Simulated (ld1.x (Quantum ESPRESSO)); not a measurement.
# Pseudopotential generation for Pd: TM, PBE

Aim: build the potential from the settings below, then test how well it stands in for the atom: other configurations, scattering, ghost states and the plane-wave cutoff that it needs.

Method: ld1.x (Quantum ESPRESSO) 7.5, PBE, fully relativistic.

## 1. Starting point

Typed settings, in words:

```
element                 : palladium (Pd, Z = 46)
type                    : norm-conserving Troullier–Martins (Kleinman–Bylander form)
frozen core             : [Ar] 3d10 4s2
valence charge          : 16
reference configuration : 4p6 4d8 5s0 5p0 (charge +2)
partial waves           : 5s (bound, empty): rc 1.90 bohr; 4p (bound): rc 1.25 bohr; 4d (bound): rc 1.20 bohr
local potential         : all-electron potential smoothed inside 1.45 bohr (lloc = -1)
core correction         : Bessel-smoothed model core, default radius (core density twice the valence density)
```

The nodes and maxima of the atom's own shells, from an earlier all-electron run, set the scale for the radii.

All-electron outer shells of the reference configuration (PBE, scalar-relativistic, ld1.x):

```csv
shell,level (eV),outermost node (bohr),outermost maximum (bohr)
4s,-110.48,0.45,0.85
4p,-76.10,0.46,0.91
4d,-27.33,0.45,1.07
5s,-20.25,1.13,2.27
5p,-14.08,1.26,2.74
4f,-3.93,–,5.88
```

## 2. The generation run

Input file Pd.in:

```
 &input
   title='Pd', zed=46., rel=2, dft='PBE', iswitch=3,
   config='[Kr] 4d8 5s0 5p0', rel_dist='average',
   nld=5, rlderiv=2.05, eminld=-8.0, emaxld=5.0, deld=0.04
 /
 &inputp
   pseudotype=2, tm=.true., lloc=-1, rcloc=1.45,
   nlcc=.true., new_core_ps=.true.,
   file_pseudopw='Pd.UPF', file_wfcaegen='ae.wfc', file_wfcncgen='nc.wfc', file_beta='beta', file_chi='chi'
 /
3
5S  1  0   0.00   0.00  1.90  1.90  0.0
4P  2  1   6.00   0.00  1.25  1.25  0.0
4D  3  2   8.00   0.00  1.20  1.20  0.0
 &test
   configts(1)='4p6 4d8 5s0 5p0'
 /
```

Launch:

```sh
$ ld1.x < Pd.in > Pd.out
```

What the program wrote to Pd.out (without the banner and most projector matrices):

```text
     Program LD1 v.7.5
     --------------------------- All-electron run ----------------------------

     Pd
     dirac relativistic calculation

     atomic number is 46.00
     dft =PBE   lsd =0 sic =0 latt =0  beta=0.20 tr2=1.0E-14
     Exchange-correlation= PBE
                           (   1   4   3   4   0   0   0)
     mesh =1235 r(mesh) =  99.12271 a.u. xmin = -7.00 dx = 0.01250
     1 Ry =  13.60569312 eV, c = 137.03599908

     n l j   nl                  e(Ry)          e(Ha)          e(eV)
     Spin orbit split results
     1 0 0.5 1S 1( 2.00)     -1777.0583      -888.5292    -24178.1104
     2 0 0.5 2S 1( 2.00)      -260.9905      -130.4952     -3550.9566
     2 1 0.5 2P 1( 2.00)      -242.2120      -121.1060     -3295.4627
     2 1 1.5 2P 1( 4.00)      -230.4964      -115.2482     -3136.0636
     3 0 0.5 3S 1( 2.00)       -48.5894       -24.2947      -661.0926
     3 1 0.5 3P 1( 2.00)       -41.1797       -20.5898      -560.2782
     3 1 1.5 3P 1( 4.00)       -39.1375       -19.5688      -532.4933
     4 0 0.5 4S 1( 2.00)        -8.1159        -4.0579      -110.4224
     4 1 0.5 4P 1( 2.00)        -5.8184        -2.9092       -79.1637
     4 1 1.5 4P 1( 4.00)        -5.4871        -2.7435       -74.6557
     3 2 1.5 3D 1( 4.00)       -26.0230       -13.0115      -354.0603
     3 2 2.5 3D 1( 6.00)       -25.6158       -12.8079      -348.5204
     4 2 1.5 4D 1( 3.20)        -2.0314        -1.0157       -27.6383
     4 2 2.5 4D 1( 4.80)        -1.9927        -0.9963       -27.1115
     5 0 0.5 5S 1( 0.00)        -1.4880        -0.7440       -20.2449
     5 1 0.5 5P 1( 0.00)        -1.0556        -0.5278       -14.3617
     5 1 1.5 5P 1( 0.00)        -1.0251        -0.5126       -13.9478
     Averaged results
     1 0     1S 1( 2.00)     -1777.0583      -888.5292    -24178.1104
     2 0     2S 1( 2.00)      -260.9905      -130.4952     -3550.9566
     2 1     2P 1( 6.00)      -234.4016      -117.2008     -3189.1966
     3 0     3S 1( 2.00)       -48.5894       -24.2947      -661.0926
     3 1     3P 1( 6.00)       -39.8183       -19.9091      -541.7550
     4 0     4S 1( 2.00)        -8.1159        -4.0579      -110.4224
     4 1     4P 1( 6.00)        -5.5975        -2.7988       -76.1584
     3 2     3D 1(10.00)       -25.7786       -12.8893      -350.7364
     4 2     4D 1( 8.00)        -2.0081        -1.0041       -27.3222
     5 0     5S 1( 0.00)        -1.4880        -0.7440       -20.2449
     5 1     5P 1( 0.00)        -1.0353        -0.5176       -14.0858

     final scf error:  2.5E-15 reached in  27 iterations

     Etot =  -10091.687592 Ry,   -5045.843796 Ha, -137304.404470 eV

     Ekin =   10541.208320 Ry,    5270.604160 Ha,  143420.445544 eV
     Encl =  -24382.688736 Ry,  -12191.344368 Ha, -331743.380453 eV
     Eh   =    4036.675929 Ry,    2018.337964 Ha,   54921.773921 eV
     Exc  =    -286.883105 Ry,    -143.441552 Ha,   -3903.243483 eV

     normalization and overlap integrals

     s(1S/1S) =  1.000000  <r> =   0.0319  <r2> =    0.0014  r(max) =   0.0207
     s(2S/2S) =  1.000000  <r> =   0.1380  <r2> =    0.0225  r(max) =   0.1175
     s(2P/2P) =  1.000000  <r> =   0.1171  <r2> =    0.0169  r(max) =   0.0904
     s(2P/2P) =  1.000000  <r> =   0.1221  <r2> =    0.0182  r(max) =   0.0950
     s(3S/3S) =  1.000000  <r> =   0.3790  <r2> =    0.1645  r(max) =   0.3401
     s(3P/3P) =  1.000000  <r> =   0.3712  <r2> =    0.1603  r(max) =   0.3275
     s(3P/3P) =  1.000000  <r> =   0.3820  <r2> =    0.1695  r(max) =   0.3401
     s(4S/4S) =  1.000000  <r> =   0.9425  <r2> =    1.0064  r(max) =   0.8469
     s(4P/4P) =  1.000000  <r> =   1.0128  <r2> =    1.1746  r(max) =   0.8903
     s(4P/4P) =  1.000000  <r> =   1.0430  <r2> =    1.2458  r(max) =   0.9129
     s(3D/3D) =  1.000000  <r> =   0.3556  <r2> =    0.1510  r(max) =   0.2819
     s(3D/3D) =  1.000000  <r> =   0.3591  <r2> =    0.1538  r(max) =   0.2819
     s(4D/4D) =  1.000000  <r> =   1.3637  <r2> =    2.2265  r(max) =   1.0740
     s(4D/4D) =  1.000000  <r> =   1.3799  <r2> =    2.2806  r(max) =   1.0740
     s(5S/5S) =  1.000000  <r> =   2.5981  <r2> =    7.5975  r(max) =   2.2736
     s(5P/5P) =  1.000000  <r> =   3.0894  <r2> =   10.7674  r(max) =   2.7084
     s(5P/5P) =  1.000000  <r> =   3.1667  <r2> =   11.3025  r(max) =   2.7770

     ------------------------ End of All-electron run ------------------------

     --------------------- Generating NC pseudopotential ---------------------

      Generating local potential from pseudized AE potential:
      Matching radius rcloc =   1.4500

      Local pseudo, rcloc= 1.450 Estimated cut-off energy=    11.47 Ry

      Computing core charge for nlcc:

       r > 0.64 : true rho core
      Core charge pseudized with two Bessel functions
      Integrated core pseudo-charge :  16.39

     Fully relativistic calculation: |psi|^2

     Wfc 5S LC norm =  0.99993909 SC norm =  0.00005626 missing  0.00000465

     Wfc 4P LC norm =  0.99964418 SC norm =  0.00035570 missing  0.00000011

     Wfc 4P LC norm =  0.99966148 SC norm =  0.00033811 missing  0.00000041

     Wfc 4D LC norm =  0.99979383 SC norm =  0.00020607 missing  0.00000010

     Wfc 4D LC norm =  0.99979813 SC norm =  0.00019807 missing  0.00000379

      Wfc   5S  rcut= 1.909  Using Troullier-Martins method

      Wfc   4P  rcut= 1.248  Using Troullier-Martins method

      Wfc   4P  rcut= 1.248  Using Troullier-Martins method

      Wfc   4D  rcut= 1.187  Using Troullier-Martins method

      Wfc   4D  rcut= 1.187  Using Troullier-Martins method

     ------------------- End of pseudopotential generation -------------------

     [... the all-electron block is printed once more ...]


     Computing logarithmic derivative in   2.04445
     Computing logarithmic derivative in   2.04445
     Computing the partial wave expansion
     R is outside the sphere for l=    0 j= 0.50
     R is outside the sphere for l=    1 j= 0.50
     R is outside the sphere for l=    1 j= 1.50
     R is outside the sphere for l=    2 j= 1.50
     R is outside the sphere for l=    2 j= 2.50

     ---------------------- Testing the pseudopotential ----------------------

     Pd
     dirac relativistic calculation

     atomic number is 46.00   valence charge is 16.00
     dft =PBE   lsd =0 sic =0 latt =0  beta=0.20 tr2=1.0E-14
     mesh =1235 r(mesh) =  99.12271 xmin = -7.00 dx = 0.01250

     n l  j  nl             e AE (Ry)       e PS (Ry)    De AE-PS (Ry)
     2 1 0.5 4P   1( 2.00)       -5.81843       -5.81844        0.00001
     2 1 1.5 4P   1( 4.00)       -5.48709       -5.48716        0.00006
     3 2 1.5 4D   1( 3.20)       -2.03137       -2.03127       -0.00011
     3 2 2.5 4D   1( 4.80)       -1.99266       -1.99270        0.00005
     1 0 0.5 5S   1( 0.00)       -1.48797       -1.48797       -0.00000
     3 1 0.5 5P   1( 0.00)       -1.05557       -1.04248       -0.01309  !
     3 1 1.5 5P   1( 0.00)       -1.02514       -1.01889       -0.00625  !

     eps = 8.7E-17  iter = 10

     Etot =  -10091.687592 Ry,   -5045.843796 Ha, -137304.404470 eV
     Etotps =  -253.422738 Ry,    -126.711369 Ha,   -3447.992003 eV

     Ekin =      84.561802 Ry,      42.280901 Ha,    1150.521933 eV
     Encl =    -392.636052 Ry,    -196.318026 Ha,   -5342.085636 eV
     Ehrt =     144.342892 Ry,      72.171446 Ha,    1963.885089 eV
     Ecxc =     -87.837750 Ry,     -43.918875 Ha,   -1195.093465 eV
     (Ecc =     -63.903325 Ry,     -31.951663 Ha,    -869.449030 eV)
     Epseu=      -1.853630 Ry,      -0.926815 Ha,     -25.219924 eV

     ---------------------- End of pseudopotential test ----------------------
```

It took 1.4 s on 1 thread, shared host. (Generation and the later configuration tests together.)

(Continued in part 2 of 2.)
